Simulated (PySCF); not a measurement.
# C₆H₆CoN₆ (+2): ligand-field states, part 2 of 3

PySCF 2.14.0. Atoms count from 0. The steps go on from the part before.

### Step 5. Ligand-field states: state-averaged CASSCF (polar angle and twist at [54.7356, 45]°)

What the job is given:

```
{"job": {"kind": "lf", "basis": {"metal": "x2c-TZVPall", "ligand": "x2c-SVPall"}, "nevpt": true, "reuse": true}, "charge": 2, "metal": "Co", "open_shell": "d7"}
Co     0.000000     0.000000     0.000000
N      1.633156    -0.676475     1.249964
C      2.500652    -1.035804     1.913917
H      3.315344    -1.373260     2.537455
N     -0.230733     1.752592     1.249964
C     -0.353293     2.683530     1.913917
H     -0.468394     3.557802     2.537455
N     -1.402422    -1.076117     1.249964
C     -2.147358    -1.647726     1.913917
H     -2.846950    -2.184542     2.537455
N      1.633156     0.676475    -1.249964
C      2.500652     1.035804    -1.913917
H      3.315344     1.373260    -2.537455
N     -1.402422     1.076117    -1.249964
C     -2.147358     1.647726    -1.913917
H     -2.846950     2.184542    -2.537455
N     -0.230733    -1.752592    -1.249964
C     -0.353293    -2.683530    -1.913917
H     -0.468394    -3.557802    -2.537455
```

Method: state-averaged CASSCF of the metal d shell, SC-NEVPT2 on the averaged canonical orbitals, state-interaction spin-orbit coupling.

Output:

```text
basis functions 246, electrons 109, active (7e, 5o)
start from the orbitals of the previous structure
stage 1: DIIS on the effective Fock matrix, level shift 0.30
cycle   1  E = -1938.4304419177  dE = -1.938e+03  max|g| = 2.250e+00
cycle   2  E = -1947.2725503421  dE = -8.842e+00  max|g| = 6.741e-01
cycle   3  E = -1948.2632936293  dE = -9.907e-01  max|g| = 3.900e-01
cycle   4  E = -1948.4286242844  dE = -1.653e-01  max|g| = 8.961e-02
cycle   5  E = -1948.4535844578  dE = -2.496e-02  max|g| = 8.971e-02
cycle   6  E = -1948.4986475865  dE = -4.506e-02  max|g| = 3.337e-02
cycle   7  E = -1948.5018184886  dE = -3.171e-03  max|g| = 1.451e-02
cycle   8  E = -1948.5006484900  dE =  1.170e-03  max|g| = 5.082e-02
cycle   9  E = -1948.4998397665  dE =  8.087e-04  max|g| = 5.449e-02
cycle  10  E = -1948.4998132031  dE =  2.656e-05  max|g| = 5.497e-02
cycle  11  E = -1948.5002183887  dE = -4.052e-04  max|g| = 5.294e-02
cycle  12  E = -1948.4999477469  dE =  2.706e-04  max|g| = 5.331e-02
cycle  13  E = -1948.4998632803  dE =  8.447e-05  max|g| = 5.474e-02
cycle  14  E = -1948.4996555658  dE =  2.077e-04  max|g| = 5.642e-02
cycle  15  E = -1948.4995210634  dE =  1.345e-04  max|g| = 5.827e-02
cycle  16  E = -1948.4992810238  dE =  2.400e-04  max|g| = 5.829e-02
cycle  17  E = -1948.4991496607  dE =  1.314e-04  max|g| = 5.938e-02
stage 2: quasi-Newton rotations from the point of smallest gradient
cycle  19  E = -1948.5035544037  dE = -1.736e-03  max|g| = 6.308e-03
cycle  20  E = -1948.5037237496  dE = -1.693e-04  max|g| = 2.832e-03
cycle  21  E = -1948.5037517663  dE = -2.802e-05  max|g| = 1.896e-03
cycle  22  E = -1948.5037621607  dE = -1.039e-05  max|g| = 5.735e-04
cycle  23  E = -1948.5037630097  dE = -8.490e-07  max|g| = 5.352e-04
cycle  24  E = -1948.5037632873  dE = -2.775e-07  max|g| = 1.339e-04
cycle  25  E = -1948.5037633588  dE = -7.150e-08  max|g| = 4.341e-05
cycle  26  E = -1948.5037633793  dE = -2.052e-08  max|g| = 1.454e-05
cycle  27  E = -1948.5037633803  dE = -9.559e-10  max|g| = 4.166e-06
converged average energy = -1948.5037633803

 mult deg   label        CASSCF/cm-1   NEVPT2/cm-1
   4   2   4E                  0.0           0.0
   4   1   4A2               389.9         483.4
   4   2   4E               6166.2        7900.5
   4   1   4A1              6231.8        7987.0
   2   2   2E              15182.6       11623.4
   4   1   4A2             13327.2       16810.3
   2   2   2E              19935.6       18506.4
   2   1   2A2             20130.2       18762.8
   2   1   2A1             20215.6       18848.1
   2   2   2E              20336.3       19015.9
   4   1   4A2             23103.5       21663.7
   4   2   4E              23289.3       21867.0
   2   1   2A2             25870.8       22643.2
   2   2   2E              25859.6       22669.9
   2   1   2A1             24224.5       24566.6
   2   2   2E              28419.5       27526.2
   2   1   2A1             28676.8       27902.6
   2   1   2A2             28906.2       28722.7
   2   2   2E              29057.6       28826.5
   2   2   2E              31047.6       30688.1
   2   2   2E              33998.2       33531.9
   2   1   2A1             34186.6       33613.8
   2   1   2A2             34436.6       34700.5
   2   2   2E              34555.0       34892.4
   2   2   2E              34660.6       35066.1
   2   2   2E              46712.4       42317.2
   2   1   2A1             46844.9       42492.9
   2   2   2E              47514.0       43988.0
   2   1   2A2             47704.5       44260.0
   2   1   2A2             48414.0       44789.5
   2   1   2A1             72036.2       64842.8
   2   2   2E              72024.9       64925.5
   2   2   2E              72349.6       65266.6

spin-orbit levels / cm-1
      0.00  x2  4E 0.86 4A2 0.14
    265.44  x2  4E 0.95 4A2 0.05
    451.68  x2  4E 0.76 4A2 0.23
    868.38  x2  4E 0.98
   1097.36  x2  4A2 0.76 4E 0.23
   1208.74  x2  4A2 0.79 4E 0.20
   8319.64  x2  4E 0.97
   8377.14  x2  4E 0.89 4A1 0.10
   8400.13  x2  4E 0.56 4A1 0.43
   8474.93  x2  4E 0.90 4A1 0.09
   8527.21  x2  4A1 0.89 4E 0.10
   8684.97  x2  4E 0.55 4A1 0.45
  12152.05  x2  2E 0.99
  12168.71  x2  2E 0.99
  17342.69  x2  4A2 0.97
  17343.47  x2  4A2 0.97
  18768.04  x2  2E 0.86 2E 0.13
  18903.40  x2  2E 0.36 2A2 0.35 2A1 0.19
  19368.02  x2  2E 0.63 2A1 0.17 2A2 0.16
  19557.39  x2  2A2 0.47 2A1 0.46 2E 0.06
  19596.38  x2  2E 0.84 2E 0.14
  19845.97  x2  2E 0.82 2A1 0.17
  21834.89  x2  4A2 0.67 2E 0.27 4E 0.05
  21907.62  x2  4E 0.44 4A2 0.24 2A2 0.20
  22027.41  x2  4A2 0.54 4E 0.40 2A2 0.04
  22105.14  x2  4E 0.80 4A2 0.15 2E 0.05
  22151.48  x2  4E 1.00
  22503.93  x2  4E 0.65 4A2 0.13 2E 0.13
  23616.76  x2  2E 0.66 4A2 0.18 4E 0.14
  23618.06  x2  2E 0.37 4E 0.32 2A2 0.26
```

Wall time 41 s (1 thread of Arm Neoverse V1, shared host); peak memory 0.68 GiB.

From this job:

```tsv
quantity	value
spin-orbit constant ζ	518 cm⁻¹
```

Powder susceptibility:

```tsv
T (K)	χT (cm³ K/mol)	μ(eff)
2	2.005	4.00
20	2.180	4.18
100	2.901	4.82
300	3.461	5.26
```

### Step 6. Ligand-field states: state-averaged CASSCF (polar angle and twist at [52, 30]°)

What the job is given:

```
{"job": {"kind": "lf", "basis": {"metal": "x2c-TZVPall", "ligand": "x2c-SVPall"}, "nevpt": true, "reuse": true}, "charge": 2, "metal": "Co", "open_shell": "d7"}
Co     0.000000     0.000000     0.000000
N      1.647911    -0.441556     1.332907
C      2.523245    -0.676102     2.040918
H      3.345298    -0.896370     2.705832
N     -0.441556     1.647911     1.332907
C     -0.676102     2.523245     2.040918
H     -0.896370     3.345298     2.705832
N     -1.206355    -1.206355     1.332907
C     -1.847144    -1.847144     2.040918
H     -2.448928    -2.448928     2.705832
N      1.647911     0.441556    -1.332907
C      2.523245     0.676102    -2.040918
H      3.345298     0.896370    -2.705832
N     -1.206355     1.206355    -1.332907
C     -1.847144     1.847144    -2.040918
H     -2.448928     2.448928    -2.705832
N     -0.441556    -1.647911    -1.332907
C     -0.676102    -2.523245    -2.040918
H     -0.896370    -3.345298    -2.705832
```

With the program's defaults for keys left out, this is: state-averaged CASSCF of the metal d shell, SC-NEVPT2 on the averaged canonical orbitals, state-interaction spin-orbit coupling.

Output:

```text
basis functions 246, electrons 109, active (7e, 5o)
start from the orbitals of the previous structure
stage 1: DIIS on the effective Fock matrix, level shift 0.30
cycle   1  E = -1939.8051517529  dE = -1.940e+03  max|g| = 2.524e+00
cycle   2  E = -1947.3046643560  dE = -7.500e+00  max|g| = 5.518e-01
cycle   3  E = -1948.2314422838  dE = -9.268e-01  max|g| = 4.972e-01
cycle   4  E = -1948.4115010707  dE = -1.801e-01  max|g| = 1.051e-01
cycle   5  E = -1948.4640929650  dE = -5.259e-02  max|g| = 6.402e-02
cycle   6  E = -1948.4787899901  dE = -1.470e-02  max|g| = 7.447e-02
cycle   7  E = -1948.4757217164  dE =  3.068e-03  max|g| = 8.261e-02
cycle   8  E = -1948.4729872069  dE =  2.735e-03  max|g| = 9.199e-02
cycle   9  E = -1948.4728040225  dE =  1.832e-04  max|g| = 1.013e-01
cycle  10  E = -1948.4756402799  dE = -2.836e-03  max|g| = 9.432e-02
cycle  11  E = -1948.4789115289  dE = -3.271e-03  max|g| = 8.549e-02
cycle  12  E = -1948.4771315710  dE =  1.780e-03  max|g| = 9.601e-02
cycle  13  E = -1948.4701404814  dE =  6.991e-03  max|g| = 1.175e-01
cycle  14  E = -1948.4603252135  dE =  9.815e-03  max|g| = 1.299e-01
cycle  15  E = -1948.4508766787  dE =  9.449e-03  max|g| = 1.409e-01
stage 2: quasi-Newton rotations from the point of smallest gradient
cycle  17  E = -1948.4934044989  dE = -2.931e-02  max|g| = 7.433e-02
cycle  18  E = -1948.4957350889  dE = -2.331e-03  max|g| = 3.361e-02
cycle  19  E = -1948.4963345283  dE = -5.994e-04  max|g| = 3.136e-03
cycle  20  E = -1948.4963677901  dE = -3.326e-05  max|g| = 1.339e-03
cycle  21  E = -1948.4963737352  dE = -5.945e-06  max|g| = 9.243e-04
cycle  22  E = -1948.4963756676  dE = -1.932e-06  max|g| = 2.202e-04
cycle  23  E = -1948.4963758099  dE = -1.423e-07  max|g| = 7.655e-05
cycle  24  E = -1948.4963758350  dE = -2.512e-08  max|g| = 3.821e-05
cycle  25  E = -1948.4963758427  dE = -7.624e-09  max|g| = 1.557e-05
cycle  26  E = -1948.4963758441  dE = -1.395e-09  max|g| = 6.076e-06
converged average energy = -1948.4963758441

 mult deg   label        CASSCF/cm-1   NEVPT2/cm-1
   4   2   4E                  0.0           0.0
   4   1   4A2              1890.4        2333.4
   4   2   4E               5882.2        7524.6
   4   1   4A1              5996.9        7724.6
   2   2   2E              16426.5       13256.5
   4   1   4A2             11758.3       14754.8
   2   2   2E              20128.1       18741.9
   2   1   2A1             20184.7       18854.7
   2   2   2E              20736.9       19590.1
   2   1   2A2             21097.5       19984.1
   4   1   4A2             22422.4       21045.0
   4   2   4E              23424.7       21952.5
   2   2   2E              25924.6       23057.5
   2   1   2A2             26030.6       23127.7
   2   1   2A1             23984.0       24250.8
   2   2   2E              27943.1       26995.4
   2   1   2A2             28421.8       28003.2
   2   2   2E              29176.2       28515.5
   2   1   2A1             29184.1       28640.3
   2   2   2E              30613.8       30299.4
   2   2   2E              32654.9       31649.9
   2   1   2A2             32880.5       32603.8
   2   1   2A1             33923.2       33182.8
   2   2   2E              34315.7       34408.5
   2   2   2E              34238.3       34879.7
   2   2   2E              46406.2       42038.7
   2   1   2A1             47213.9       43033.3
   2   2   2E              47037.6       43222.6
   2   1   2A2             47850.4       44290.4
   2   1   2A2             48263.2       44748.1
   2   1   2A1             70765.4       63169.6
   2   2   2E              71365.1       64087.1
   2   2   2E              72838.0       65776.4

spin-orbit levels / cm-1
      0.00  x2  4E 0.99
    255.69  x2  4E 0.98
    548.65  x2  4E 0.98
    886.72  x2  4E 0.99
   2751.37  x2  4A2 0.97
   2845.23  x2  4A2 0.97
   7850.74  x2  4E 0.99
   7957.44  x2  4E 0.98
   8053.55  x2  4E 0.92 4A1 0.06
   8115.59  x2  4E 0.66 4A1 0.33
   8225.40  x2  4A1 0.97
   8314.05  x2  4A1 0.60 4E 0.40
  13686.97  x2  2E 0.99
  13784.45  x2  2E 0.99
  15269.28  x2  4A2 0.98
  15279.14  x2  4A2 0.98
  18950.57  x2  2E 0.92 2E 0.07
  19237.14  x2  2A1 0.62 2E 0.25 2E 0.07
  19469.88  x2  2E 0.71 2A1 0.27
  20052.46  x2  2E 0.91 2E 0.07
  20286.18  x2  2E 0.77 2A2 0.11 2A1 0.08
  20562.00  x2  2A2 0.83 2E 0.15
  21352.06  x2  4A2 0.92 2E 0.06
  21414.62  x2  4A2 0.93 4E 0.05
  22118.22  x2  4E 0.77 2A2 0.14 2E 0.08
  22191.36  x2  4E 0.96 2A2 0.03
  22207.38  x2  4E 0.91 2E 0.09
  22577.42  x2  4E 0.87 2E 0.05 2A2 0.04
  23678.59  x2  2E 0.70 4E 0.17 2A2 0.07
  23820.90  x2  2E 0.83 4E 0.08 4A2 0.07
```

Wall time 41 s (1 thread of Arm Neoverse V1, shared host); peak memory 0.68 GiB.

In short:

```tsv
quantity	value
spin-orbit constant ζ	517 cm⁻¹
```

Powder susceptibility:

```tsv
T (K)	χT (cm³ K/mol)	μ(eff)
2	2.729	4.67
20	2.831	4.76
100	3.227	5.08
300	3.404	5.22
```

### Step 7. Ligand-field states: state-averaged CASSCF (polar angle and twist at [50, 15]°)

What the job is given:

```
{"job": {"kind": "lf", "basis": {"metal": "x2c-TZVPall", "ligand": "x2c-SVPall"}, "nevpt": true, "reuse": true}, "charge": 2, "metal": "Co", "open_shell": "d7"}
Co     0.000000     0.000000     0.000000
N      1.644298    -0.216476     1.391635
C      2.517712    -0.331463     2.130841
H      3.337962    -0.439451     2.825052
N     -0.634675     1.532241     1.391635
C     -0.971801     2.346134     2.130841
H     -1.288405     3.110486     2.825052
N     -1.009622    -1.315766     1.391635
C     -1.545911    -2.014671     2.130841
H     -2.049557    -2.671035     2.825052
N      1.644298     0.216476    -1.391635
C      2.517712     0.331463    -2.130841
H      3.337962     0.439451    -2.825052
N     -1.009622     1.315766    -1.391635
C     -1.545911     2.014671    -2.130841
H     -2.049557     2.671035    -2.825052
N     -0.634675    -1.532241    -1.391635
C     -0.971801    -2.346134    -2.130841
H     -1.288405    -3.110486    -2.825052
```

Method: state-averaged CASSCF of the metal d shell, SC-NEVPT2 on the averaged canonical orbitals, state-interaction spin-orbit coupling.

Output:

```text
basis functions 246, electrons 109, active (7e, 5o)
start from the orbitals of the previous structure
stage 1: DIIS on the effective Fock matrix, level shift 0.30
cycle   1  E = -1940.4775575880  dE = -1.940e+03  max|g| = 2.437e+00
cycle   2  E = -1947.5949012461  dE = -7.117e+00  max|g| = 5.906e-01
cycle   3  E = -1948.3448965343  dE = -7.500e-01  max|g| = 1.974e-01
cycle   4  E = -1948.4582205478  dE = -1.133e-01  max|g| = 9.060e-02
cycle   5  E = -1948.4664216623  dE = -8.201e-03  max|g| = 5.670e-02
cycle   6  E = -1948.4814193567  dE = -1.500e-02  max|g| = 3.582e-02
cycle   7  E = -1948.4835633281  dE = -2.144e-03  max|g| = 4.925e-02
cycle   8  E = -1948.4852162765  dE = -1.653e-03  max|g| = 2.863e-02
cycle   9  E = -1948.4869391836  dE = -1.723e-03  max|g| = 2.217e-02
cycle  10  E = -1948.4877627913  dE = -8.236e-04  max|g| = 2.223e-02
cycle  11  E = -1948.4881674563  dE = -4.047e-04  max|g| = 2.398e-02
cycle  12  E = -1948.4884008695  dE = -2.334e-04  max|g| = 2.121e-02
cycle  13  E = -1948.4884547134  dE = -5.384e-05  max|g| = 1.917e-02
cycle  14  E = -1948.4884579915  dE = -3.278e-06  max|g| = 1.795e-02
cycle  15  E = -1948.4884640724  dE = -6.081e-06  max|g| = 1.953e-02
cycle  16  E = -1948.4885679719  dE = -1.039e-04  max|g| = 2.334e-02
cycle  17  E = -1948.4884570292  dE =  1.109e-04  max|g| = 2.542e-02
cycle  18  E = -1948.4882114521  dE =  2.456e-04  max|g| = 2.828e-02
cycle  19  E = -1948.4877589078  dE =  4.525e-04  max|g| = 3.222e-02
stage 2: quasi-Newton rotations from the point of smallest gradient
cycle  21  E = -1948.4895543466  dE = -1.096e-03  max|g| = 3.816e-03
cycle  22  E = -1948.4895746201  dE = -2.027e-05  max|g| = 2.742e-03
cycle  23  E = -1948.4895784657  dE = -3.846e-06  max|g| = 7.528e-04
cycle  24  E = -1948.4895790747  dE = -6.089e-07  max|g| = 1.319e-04
cycle  25  E = -1948.4895791418  dE = -6.712e-08  max|g| = 1.358e-04
cycle  26  E = -1948.4895791889  dE = -4.716e-08  max|g| = 5.495e-05
cycle  27  E = -1948.4895791972  dE = -8.243e-09  max|g| = 8.423e-06
converged average energy = -1948.4895791972

 mult deg   label        CASSCF/cm-1   NEVPT2/cm-1
   4   2   4E                  0.0           0.0
   4   1   4A2              3895.2        4871.4
   4   2   4E               5542.0        7083.1
   4   1   4A1              5731.3        7416.5
   4   1   4A2              9333.7       11536.3
   2   2   2E              18066.8       15441.8
   2   1   2A1             20134.6       18846.0
   2   2   2E              20270.2       18934.7
   2   2   2E              20776.9       19606.5
   4   1   4A2             22006.1       20770.6
   2   1   2A2             22403.6       21670.7
   4   2   4E              23411.8       21870.5
   2   1   2A2             25432.7       23479.7
   2   2   2E              25916.4       23627.9
   2   1   2A1             23698.4       23877.5
   2   2   2E              27244.1       26265.0
   2   1   2A2             28515.8       27092.9
   2   2   2E              29344.1       28417.3
   2   2   2E              29868.1       28924.8
   2   1   2A1             29560.2       29215.3
   2   2   2E              31597.5       29989.2
   2   1   2A2             31058.6       30246.5
   2   1   2A1             33496.1       32541.6
   2   2   2E              34015.6       34093.4
   2   2   2E              33541.8       34355.5
   2   2   2E              45955.2       41532.7
   2   2   2E              46750.4       42755.7
   2   1   2A1             47465.6       43467.0
   2   1   2A2             47744.2       43913.8
   2   1   2A2             48178.7       44867.6
   2   1   2A1             69673.4       61678.3
   2   2   2E              70774.8       63336.1
   2   2   2E              73083.1       65987.4

spin-orbit levels / cm-1
      0.00  x2  4E 1.00
    285.15  x2  4E 0.99
    607.85  x2  4E 0.99
    963.69  x2  4E 0.99
   5194.51  x2  4A2 0.93 4A1 0.05
   5326.23  x2  4A2 0.96
   7392.77  x2  4E 0.99
   7520.81  x2  4E 0.95
   7662.40  x2  4E 0.95
   7786.76  x2  4E 0.86 4A1 0.13
   7990.36  x2  4A1 0.85 4E 0.14
   8028.68  x2  4A1 0.91 4A2 0.06
  12112.78  x2  4A2 0.97
  12135.68  x2  4A2 0.97
  15824.10  x2  2E 0.98
  16027.92  x2  2E 0.98
  19131.72  x2  2E 0.92 2E 0.07
  19359.38  x2  2A1 0.90 2E 0.06
  19681.76  x2  2E 0.92 2E 0.05
  20082.70  x2  2E 0.91 2E 0.07
  20328.23  x2  2E 0.87 2E 0.07 2A1 0.05
  21179.74  x2  4A2 0.96
  21191.90  x2  4A2 0.95 4E 0.04
  22100.93  x2  4E 0.72 2A2 0.24
  22131.41  x2  4E 0.53 2A2 0.44
  22237.26  x2  4E 0.96
  22336.66  x2  4E 0.62 2A2 0.28 2A2 0.06
  22588.51  x2  4E 0.92 4A2 0.04
  23922.91  x2  2E 0.53 2A2 0.35 4E 0.10
  24154.80  x2  2A1 0.50 2A2 0.29 2E 0.16
```

Wall time 41 s (1 thread of Arm Neoverse V1, shared host); peak memory 0.68 GiB.

Key values:

```tsv
quantity	value
spin-orbit constant ζ	517 cm⁻¹
```

Powder susceptibility:

```tsv
T (K)	χT (cm³ K/mol)	μ(eff)
2	2.972	4.88
20	3.055	4.94
100	3.385	5.20
300	3.527	5.31
```

[end of part 2 of 3]
